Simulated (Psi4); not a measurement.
# BH2O2F (SMILES OB(O)F): LC-BOP/cc-pwCVDZ (density fitting)

Aim: the energy difference between two shapes of BH2O2F at LC-BOP/cc-pwCVDZ (density fitting), from 2 runs. 

The results are computed with Psi4 1.11.

2 further runs of the same task are left out: 2 that didn't finish.

### 1 The structure to begin with

The species is BH2O2F (6 atoms), meant as a singlet with charge 0. SMILES: `OB(O)F`. The shape is that of a PBE0-D4/def2-TZVP optimisation. This is one conformer, not always the lowest.

Bond lengths: O1–B2 1.360 Å, B2–O3 1.352 Å, B2–F4 1.333 Å, O1–H5 0.960 Å, O3–H6 0.960 Å. Angles: O1–B2–O3 121.6°, O1–B2–F4 120.5°, O3–B2–F4 117.9°, B2–O1–H5 113.1°, B2–O3–H6 112.5°.

### 2 The response to a field at LC-BOP/cc-pwCVDZ (density fitting)

calc.dat

```
memory 1600 mb

molecule {
  0 1
  O     -0.477500     0.971000    -0.208400
  B     -0.023800    -0.307500    -0.106500
  O      0.989400    -0.635200     0.726100
  F     -0.573100    -1.280600    -0.833200
  H     -1.198900     1.066100    -0.834300
  H      1.326000     0.122200     1.210000
  symmetry c1
  no_reorient
  no_com
}

set {
  reference rks
}

properties('lc-bop/cc-pwCVDZ', properties=['dipole_polarizabilities'])
```

Launch:

```sh
$ psi4 -n 1 calc.dat calc.out
```

calc.out (excerpt; [...] marks lines left out):

```text
[...]
  Running in c1 symmetry.
[...]
  Nuclear repulsion =  114.498553170056496
[...]
  Multiplicity = 1
[...]
  Nalpha       = 16
  Nbeta        = 16
[...]
    Number of basis functions: 82
[...]
   @DF-RKS iter   1:  -275.78537238569675   -7.14739e-01   9.60329e-03 ADIIS/DIIS
[...]
   @DF-RKS iter   8:  -275.99065843583338   -3.30243e-08   6.85160e-07 DIIS
[...]
    Orbital Energies [Eh]
    ---------------------
    Doubly Occupied:
       1A    -24.508473     2A    -19.023551     3A    -19.016740
       4A     -6.855728     5A     -1.348912     6A     -1.202763
       7A     -1.173156     8A     -0.729987     9A     -0.703454
      10A     -0.658396    11A     -0.604582    12A     -0.569593
      13A     -0.517465    14A     -0.508384    15A     -0.506402
      16A     -0.463291
[...]
  @DF-RKS Final Energy:  -275.99065843583338
   => Energetics <=
    Nuclear Repulsion Energy =            114.4985531700564962
    One-Electron Energy =                -608.8442291635900574
    Two-Electron Energy =                 242.8401411121936064
    DFT Exchange-Correlation Energy =     -24.4851235544934340
    Empirical Dispersion Energy =           0.0000000000000000
    VV10 Nonlocal Energy =                  0.0000000000000000
    Total Energy =                       -275.9906584358333816
[...]
 Multipole Moments:
 ------------------------------------------------------------------------------------
     Multipole            Electronic (a.u.)      Nuclear  (a.u.)        Total (a.u.)
 ------------------------------------------------------------------------------------
 L = 1.  Multiply by 2.5417464519 to convert [e a0] to [Debye]
 Dipole X            :          1.8167252           -1.9929052           -0.1761800
 Dipole Y            :         18.1233193          -17.3631816            0.7601378
 Dipole Z            :          6.6639017           -6.6404976            0.0234041
 Magnitude           :                                                    0.7806386
[...]
```

It took 17 s on 1 thread of Intel Xeon 6975P-C (Granite Rapids), shared host; peak memory 0.5 GiB.

### 3 The distorted shape, same level

bfh2o2.sdf

```

     RDKit          3D

  6  5  0  0  0  0  0  0  0  0999 V2000
   -0.4605    0.9974   -0.2046 O   0  0  0  0  0  0  0  0  0  0  0  0
   -0.0318   -0.3051   -0.1105 B   0  0  0  0  0  0  0  0  0  0  0  0
    0.9999   -0.6426    0.7026 O   0  0  0  0  0  0  0  0  0  0  0  0
   -0.5714   -1.2817   -0.8269 F   0  0  0  0  0  0  0  0  0  0  0  0
   -1.1846    1.1097   -0.8336 H   0  0  0  0  0  0  0  0  0  0  0  0
    1.3105    0.1155    1.2384 H   0  0  0  0  0  0  0  0  0  0  0  0
  2  1  1  0
  3  2  1  0
  4  2  1  0
  5  1  1  0
  6  3  1  0
M  END
$$$$
```

bfh2o2.py

```python
import psi4
from rdkit import Chem

psi4.set_memory('1600 MB')
psi4.set_num_threads(1)
psi4.set_output_file('bfh2o2.out', False)

rd = Chem.SDMolSupplier('bfh2o2.sdf', removeHs=False, sanitize=False)[0]
xyz = rd.GetConformer().GetPositions()
atoms = '\n'.join(f'{a.GetSymbol()} {x:.4f} {y:.4f} {z:.4f}' for a, (x, y, z) in zip(rd.GetAtoms(), xyz))
m = psi4.geometry('0 1\n' + atoms + '\nsymmetry c1\nno_reorient\nno_com')

psi4.set_options(dict(reference='rks'))

result, w = psi4.properties('lc-bop/cc-pwCVDZ', properties=['dipole_polarizabilities'], molecule=m, return_wfn=True)
print(f'lc-bop/cc-pwCVDZ energy: {result:.10f} Eh')
for k, v in sorted(psi4.core.scalar_variables().items()):
    print(f'{k:45s} {v:18.10f}')
```

Launch:

```sh
$ python bfh2o2.py
```

bfh2o2.out (excerpt; [...] marks lines left out):

```text
[...]
  Running in c1 symmetry.
[...]
  Nuclear repulsion =  114.088763305243461
[...]
  Multiplicity = 1
[...]
  Nalpha       = 16
  Nbeta        = 16
[...]
    Number of basis functions: 82
[...]
   @DF-RKS iter   1:  -275.78361368564373   -7.40812e-01   9.58931e-03 ADIIS/DIIS
[...]
   @DF-RKS iter   8:  -275.98976323833529   -3.65428e-08   6.11624e-07 DIIS
[...]
    Orbital Energies [Eh]
    ---------------------
    Doubly Occupied:
       1A    -24.511356     2A    -19.024202     3A    -19.016466
       4A     -6.857434     5A     -1.352891     6A     -1.198161
       7A     -1.167794     8A     -0.726281     9A     -0.700139
      10A     -0.658229    11A     -0.606193    12A     -0.569351
      13A     -0.515549    14A     -0.507995    15A     -0.506139
      16A     -0.461024
[...]
  @DF-RKS Final Energy:  -275.98976323833529
   => Energetics <=
    Nuclear Repulsion Energy =            114.0887633052434609
    One-Electron Energy =                -608.0555871047943128
    Two-Electron Energy =                 242.4466622508806495
    DFT Exchange-Correlation Energy =     -24.4696016896650903
    Empirical Dispersion Energy =           0.0000000000000000
    VV10 Nonlocal Energy =                  0.0000000000000000
    Total Energy =                       -275.9897632383352857
[...]
 Multipole Moments:
 ------------------------------------------------------------------------------------
     Multipole            Electronic (a.u.)      Nuclear  (a.u.)        Total (a.u.)
 ------------------------------------------------------------------------------------
 L = 1.  Multiply by 2.5417464519 to convert [e a0] to [Debye]
 Dipole X            :          1.4026262           -1.6261093           -0.2234831
 Dipole Y            :         17.7515432          -17.0022439            0.7492993
 Dipole Z            :          6.8588496           -6.8139745            0.0448751
 Magnitude           :                                                    0.7832036
[...]
```

Standard output:

```text
lc-bop/cc-pwCVDZ energy: -275.9897632383 Eh
CURRENT ENERGY                                   -275.9897632383
CURRENT REFERENCE ENERGY                         -275.9897632383
DD SOLVATION ENERGY                                 0.0000000000
DFT FUNCTIONAL TOTAL ENERGY                      -275.9897632383
DFT TOTAL ENERGY                                 -275.9897632383
DFT VV10 ENERGY                                     0.0000000000
DFT XC ENERGY                                     -24.4696016897
DIPOLE POLARIZABILITY XX                           17.0098258195
DIPOLE POLARIZABILITY XY                           -1.2587260327
DIPOLE POLARIZABILITY XZ                            4.6663943064
DIPOLE POLARIZABILITY YX                           -1.2587255024
DIPOLE POLARIZABILITY YY                           18.3099377979
DIPOLE POLARIZABILITY YZ                            0.5272840678
DIPOLE POLARIZABILITY ZX                            4.6663949168
DIPOLE POLARIZABILITY ZY                            0.5272846471
DIPOLE POLARIZABILITY ZZ                           15.8580594883
GRID ELECTRONS ALPHA                               15.9999932688
GRID ELECTRONS BETA                                15.9999932688
GRID ELECTRONS TOTAL                               31.9999865376
NUCLEAR REPULSION ENERGY                          114.0887633052
ONE-ELECTRON ENERGY                              -608.0555871048
PCM POLARIZATION ENERGY                             0.0000000000
PE ENERGY                                           0.0000000000
SCF ITERATION ENERGY                             -275.9897632383
SCF ITERATIONS                                      8.0000000000
SCF TOTAL ENERGY                                 -275.9897632383
TWO-ELECTRON ENERGY                               242.4466622509
XC GRID RADIAL POINTS                              75.0000000000
XC GRID SPHERICAL POINTS                          302.0000000000
XC GRID TOTAL POINTS                           130477.0000000000
```

Run time: 18 s. Hardware: 1 thread of Intel Xeon 6975P-C (Granite Rapids), shared host; peak memory 0.53 GiB.

### 4 What came out

At LC-BOP/cc-pwCVDZ (density fitting):

| quantity | value |
| --- | --- |
| first shape: total energy | -275.99066 Eh |
| first shape: dipole moment | 1.98 D |
| first shape: HOMO energy | -12.61 eV |
| first shape: LUMO energy | 3.97 eV |
| first shape: HOMO–LUMO gap | 16.58 eV |
| first shape: mean static polarisability | 16.8 bohr³ |
| distorted shape: total energy | -275.98976 Eh |
| distorted shape: dipole moment | 1.99 D |
| distorted shape: HOMO energy | -12.55 eV |
| distorted shape: LUMO energy | 3.91 eV |
| distorted shape: HOMO–LUMO gap | 16.45 eV |
| distorted shape: mean static polarisability | 17.1 bohr³ |
| energy change with the atoms displaced | 0.024 eV |

In words: With the atoms displaced the energy rises by 0.02 eV (0.6 kcal/mol). The first shape isn't relaxed at this level, so the change isn't measured from a minimum.
